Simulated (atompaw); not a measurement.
**A PAW (atompaw) potential for thulium, from input to tests**

Do these settings give a usable potential? It is generated, then checked for scattering, ghosts and hardness.

The numbers are computed with atompaw 4.2.0.5 (LDA (PW92), scalar-relativistic, spin-unpolarised reference atom).

## 1. Starting point

The settings as typed:

```
element                 : thulium (Tm, Z = 69)
type                    : PAW
frozen core             : [Kr]
valence charge          : 33
reference configuration : 4d10 4f13 5s2 5p6 5d0 6s2 6p0
partial waves           : 5s (bound): rc 2.10 bohr; 6s (bound): rc 2.40 bohr; 5p (bound): rc 2.40 bohr; 6p (bound, empty): rc 2.40 bohr; 4d (bound): rc 1.05 bohr; 5d (bound, empty): rc 2.40 bohr; 4f (bound): rc 0.70 bohr; 4f channel at 2.35 Ry: rc 0.70 bohr
local potential         : bessel scheme, radius 1.95 bohr
core correction         : smooth core density matched at 1.40 bohr
augmentation charge     : besselshape compensation charge, radius 2.20 bohr; PAW radius 2.40 bohr; waves and projectors: custom rrkj vanderbiltortho
```

An earlier all-electron run gives the scale for the radii.

All-electron outer shells of the reference configuration (LDA (PW92), scalar-relativistic, ld1.x):

| shell | level (eV) | outermost node (bohr) | outermost maximum (bohr) |
| --- | --- | --- | --- |
| 4s | -441.81 | 0.26 | 0.46 |
| 4p | -325.67 | 0.26 | 0.49 |
| 4d | -171.46 | 0.24 | 0.50 |
| 5s | -53.55 | 0.59 | 1.10 |
| 5p | -27.06 | 0.64 | 1.26 |
| 6s | -4.03 | 1.49 | 3.25 |
| 4f | -3.32 | – | 0.49 |
| 6p | -1.17 | 1.84 | 4.67 |
| 5d | -0.95 | 0.72 | 2.12 |

## 2. Generation

Tm.input reads:

```
Tm 69
LDA-PW scalarrelativistic loggrid 2001 logderivrange -15 5 501
6 6 5 4 0 0
6 1 0
5 2 0
4 3 13
0 0 0
c
c
c
c
v
v
c
c
c
v
v
c
v
v
v
3
2.40 2.20 1.95 1.40
n
n
n
y
2.35
n
custom rrkj vanderbiltortho besselshape
bessel
2.10
2.40
2.40
2.40
1.05
2.40
0.70
0.70
PWSCFOUT
UPFDX 0.0125d0 UPFXMIN -7.d0 UPFZMESH 69.d0
END
```

Launch:

```sh
$ atompaw < Tm.input > Tm.log
```

Output in the file Tm (summary file):

```text
 Completed calculations for Tm (AE)

 Exchange-correlation type: LDA, Perdew-Wang correlation

 Radial integration grid is logarithmic 
 r0 =   9.8597753E-05 h =   6.8032450E-03   n =      2001 rmax =   8.0000000E+01

 Scalar relativistic calculation

 AEatom converged in  77 iterations
   nz     =  69.00
   delta  =       2.190177773624E-14

 All Electron Orbital energies:         
  n  l      occupancy      energy
  1  0      2.0000000E+00 -4.3539944E+03
  2  0      2.0000000E+00 -7.3466780E+02
  3  0      2.0000000E+00 -1.6507220E+02
  4  0      2.0000000E+00 -3.2472935E+01
  5  0      2.0000000E+00 -3.9357613E+00
  6  0      2.0000000E+00 -2.9639953E-01
  2  1      6.0000000E+00 -6.4890705E+02
  3  1      6.0000000E+00 -1.3910685E+02
  4  1      6.0000000E+00 -2.3936648E+01
  5  1      6.0000000E+00 -1.9887529E+00
  6  1      0.0000000E+00 -8.5959201E-02
  3  2      1.0000000E+01 -1.0699533E+02
  4  2      1.0000000E+01 -1.2602090E+01
  5  2      0.0000000E+00 -7.0031194E-02
  4  3      1.3000000E+01 -2.4406347E-01

 Total energy
   Total                    :   -27118.05337761679766

 ---
 Completed calculations for Tm (SC)

 Exchange-correlation type: LDA, Perdew-Wang correlation

 Radial integration grid is logarithmic 
 r0 =   9.8597753E-05 h =   6.8032450E-03   n =      2001 rmax =   8.0000000E+01

 Scalar relativistic calculation

 SCatom converged in   4 iterations
   nz     =  69.00
   delta  =       1.568380642343E-15

 Valence Electron Orbital energies:         
  n  l      occupancy      energy
   5  0      2.0000000E+00 -3.9357613E+00
   6  0      2.0000000E+00 -2.9639954E-01
   5  1      6.0000000E+00 -1.9887529E+00
   6  1      0.0000000E+00 -8.5959202E-02
   4  2      1.0000000E+01 -1.2602090E+01
   5  2      0.0000000E+00 -7.0031196E-02
   4  3      1.3000000E+01 -2.4406347E-01

 Total energy
   Total                    :   -27118.05337762056297
   Valence                  :    -1648.51974138670562

 PAW parameters: 
       lmax =            3
         rc =    2.4068425426226909     
        irc =         1486
   rc_shape =    2.2031094908986701     
    rc_vloc =    1.9624802670011234     
    rc_core =    1.4061145097335641     
   Vloc: truncated form - Vps(r)=A.sin(qr)/r for r<rc
   Projector type: RRKJ pseudization + Vanderbilt ortho.
   Bessel compensation charge shape zeroed at   2.2031E+00

 Number of basis functions     8
 No.   n  nodes  l      Energy         Cp coeff         Occ
  1    5    4    0   -0.3935761E+01  0.2961309E+00  0.2000000E+01
  2    6    5    0   -0.2963995E+00 -0.3392747E+01  0.2000000E+01
  3    5    3    1   -0.1988753E+01 -0.1445567E+01  0.6000000E+01
  4    6    4    1   -0.8595920E-01 -0.6601613E+01  0.0000000E+00
  5    4    1    2   -0.1260209E+02 -0.8338746E-01  0.1000000E+02
  6    5    2    2   -0.7003120E-01 -0.7783678E+01  0.0000000E+00
  7    4    0    3   -0.2440635E+00 -0.4775478E+00  0.1300000E+02
  8  999    1    3    0.2350000E+01 -0.2510485E+01  0.0000000E+00

 Eigenvalues of overlap operator (in the basis of projectors):
    1        9.44499923E-02
    2        2.45240133E-01
    3        1.42651924E+00
    4        2.77773820E+00
    5        1.17788424E+01
    6        2.33747340E+01
    7        3.75161199E+01
    8        4.10741877E+01

 Orbital leakage outside PAW augmentation regions
   orb  is_core?  %out_of_sphere
   1 0    T           0.00
   2 0    T          -0.00
   3 0    T           0.00
   4 0    T           0.00
   5 0    F           1.23
   6 0    F          88.56
   2 1    T           0.00
   3 1    T           0.00
   4 1    T           0.00
   5 1    F           5.95
   6 1    F          97.23
   3 2    T           0.00
   4 2    F           0.00
   5 2    F          67.89
   4 3    F           1.71

 Summary of PAW energies
   Total valence energy     :  -1648.51975155529726
   Smooth energy            :    431.62241807941029
   One center               :  -2080.14216963470744
   Smooth kinetic           :    489.40174756312410
   Vloc energy              :    -18.09583907351050
   Smooth exch-corr         :    -48.89214892598164
   One-center xc            :   -504.48805092501067
```

Wall time 48 s (1 thread of AMD EPYC 7R13, shared host).

Partial waves on a coarse radial grid (AE all-electron, PS pseudo):

```csv
r (bohr),6s AE,6s PS,4f AE,4f PS
0.092,-0.0097,0.1552,0.0887,0.0066
0.185,0.0965,0.3050,0.4431,0.0906
0.277,-0.0512,0.4394,0.8109,0.3387
0.369,-0.1498,0.5544,1.0400,0.7027
0.462,-0.1241,0.6462,1.1274,1.0047
0.554,-0.0280,0.7095,1.1190,1.1076
0.646,0.0808,0.7440,1.0602,1.0615
0.738,0.1701,0.7494,0.9792,0.9792
0.831,0.2280,0.7268,0.8904,0.8904
0.923,0.2526,0.6795,0.8042,0.8042
1.015,0.2490,0.6113,0.7233,0.7233
1.108,0.2230,0.5259,0.6488,0.6488
1.200,0.1814,0.4298,0.5824,0.5824
1.292,0.1292,0.3275,0.5233,0.5233
1.385,0.0701,0.2224,0.4702,0.4702
1.477,0.0087,0.1210,0.4237,0.4237
1.569,-0.0530,0.0253,0.3826,0.3826
1.662,-0.1139,-0.0632,0.3458,0.3458
1.754,-0.1713,-0.1412,0.3135,0.3135
1.846,-0.2252,-0.2094,0.2848,0.2848
1.938,-0.2750,-0.2680,0.2593,0.2593
2.031,-0.3209,-0.3187,0.2363,0.2363
2.123,-0.3617,-0.3615,0.2160,0.2160
2.215,-0.3982,-0.3984,0.1978,0.1978
2.308,-0.4307,-0.4307,0.1814,0.1814
2.400,-0.4587,-0.4587,0.1667,0.1667
```

## 3. Does it scatter like the atom?

Taken from the files of the generation run. The phase is arctan(r·u′/u) with u = r·R, unwrapped, with energies in Ry. A pole is an energy at which the radial function vanishes at the test radius. The pseudo phase is shifted by a multiple of π to meet the all-electron one at the reference energy. Levels narrower than the energy grid can be missing from the poles. The last column is the largest difference on the grid between −1 and +1 Ry.

```tsv
channel	radius (bohr)	reference (Ry)	poles AE	poles PS	window around the reference with phases within 0.05 rad (Ry)	largest difference near zero (rad)
s	2.41	-0.30	-3.78, 4.77	-3.78, 3.30	below 0.7	0.067
p	2.41	-0.09	-1.57	-1.58	below 1.6	0.003
d	2.41	-0.07	-12.62, 1.51	-12.62, 1.59	below 3.0	0.008
f	2.41	-0.24	-0.18	-0.18	the whole range	0.000
```

Phases (rad) along the scan:

```csv
E (Ry),s AE,s PS,p AE,p PS
-15.00,1.458,1.457,1.460,1.459
-14.04,1.454,1.453,1.456,1.455
-13.08,1.449,1.448,1.451,1.450
-12.12,1.444,1.443,1.446,1.445
-11.16,1.437,1.436,1.440,1.439
-10.20,1.430,1.429,1.433,1.432
-9.24,1.421,1.420,1.425,1.424
-8.28,1.410,1.408,1.415,1.414
-7.32,1.396,1.394,1.403,1.402
-6.36,1.376,1.373,1.388,1.386
-5.40,1.341,1.338,1.365,1.364
-4.44,1.200,1.196,1.331,1.329
-3.48,-1.695,-1.696,1.258,1.256
-2.52,-1.805,-1.807,0.846,0.843
-1.56,-1.895,-1.898,-1.577,-1.577
-0.60,-2.068,-2.068,-1.764,-1.764
0.36,-2.646,-2.659,-1.899,-1.899
1.32,-4.008,-4.091,-2.175,-2.191
2.28,-4.457,-4.535,-3.256,-3.466
3.24,-4.603,-4.704,-4.269,-4.391
4.20,-4.679,-4.849,-4.520,-4.610
```

## 4. Cutoff and ghost test in a Bessel basis

This step uses the generator's waves and projectors in a separate script. Basis: spherical Bessel functions vanishing at 20 bohr, q² up to the cutoff; potential fixed at the reference.

All-electron valence levels (Ry): 5s -3.9358, 6s -0.2964, 5p -1.9888, 6p -0.0860, 4d -12.6021, 5d -0.0700, 4f -0.2441. The lowest levels of each channel (Ry) by cutoff; the last column sums, over occupied levels, occupation times the distance from the level at 400 Ry. A positive value at high cutoff is not a bound level.

```csv
cutoff (Ry),s #1,s #2,p #1,p #2,d #1,d #2,f #1,Σ f·Δε (mRy)
8,-3.9121,-0.2502,-1.9578,-0.0685,-0.0491,0.0631,0.0998,130302.0
15,-3.9352,-0.2925,-1.9884,-0.0794,-0.0691,0.0595,0.0998,129787.8
25,-3.9357,-0.2962,-1.9887,-0.0858,-2.3857,-0.0698,0.0998,106611.5
40,-3.9358,-0.2964,-1.9888,-0.0859,-9.7834,-0.0700,0.0998,32633.3
55,-3.9358,-0.2964,-1.9888,-0.0859,-11.8671,-0.0700,0.0998,11796.5
90,-3.9358,-0.2964,-1.9888,-0.0859,-12.5913,-0.0700,0.0998,4554.4
120,-3.9358,-0.2964,-1.9888,-0.0859,-12.5987,-0.0700,0.0998,4480.0
180,-3.9358,-0.2964,-1.9888,-0.0859,-12.6017,-0.0700,0.0991,4440.3
260,-3.9358,-0.2964,-1.9888,-0.0859,-12.6020,-0.0700,-0.2350,95.3
400,-3.9358,-0.2964,-1.9888,-0.0859,-12.6021,-0.0700,-0.2423,0.0
```

The sum stays within 10 mRy only somewhere over 300 Ry and within 1 mRy only somewhere over 300 Ry. The sum leaves out empty levels, which can need more. Ghost test: no level below the all-electron spectrum of its channel (s, p, d, f tested).

## 5. Results

| quantity | value |
| --- | --- |
| cutoffs for 10 and 1 mRy, occupied levels | over 300 Ry and over 300 Ry |
| bound ghosts | none found |
| largest phase difference near zero energy, channels read | 0.067 rad |
| lowest eigenvalue of the overlap (Bessel basis) | 0.103 (p) |
| share of valence orbitals outside the PAW sphere | 5s 1 %, 6s 89 %, 5p 6 %, 6p 97 %, 4d 0 %, 5d 68 %, 4f 2 % |
| UPF file | written |

**Reading.** It counts as very hard, with over 300 Ry needed at the looser tolerance. The slowest occupied level is 4f: taken alone it needs over 300 Ry to come within 1 mRy, against 160 Ry for 4d. No bound ghost shows below the valence levels. Near zero energy the largest phase difference among the channels read is 0.07 rad, in the s channel. All of this concerns the isolated atom, not yet a solid.
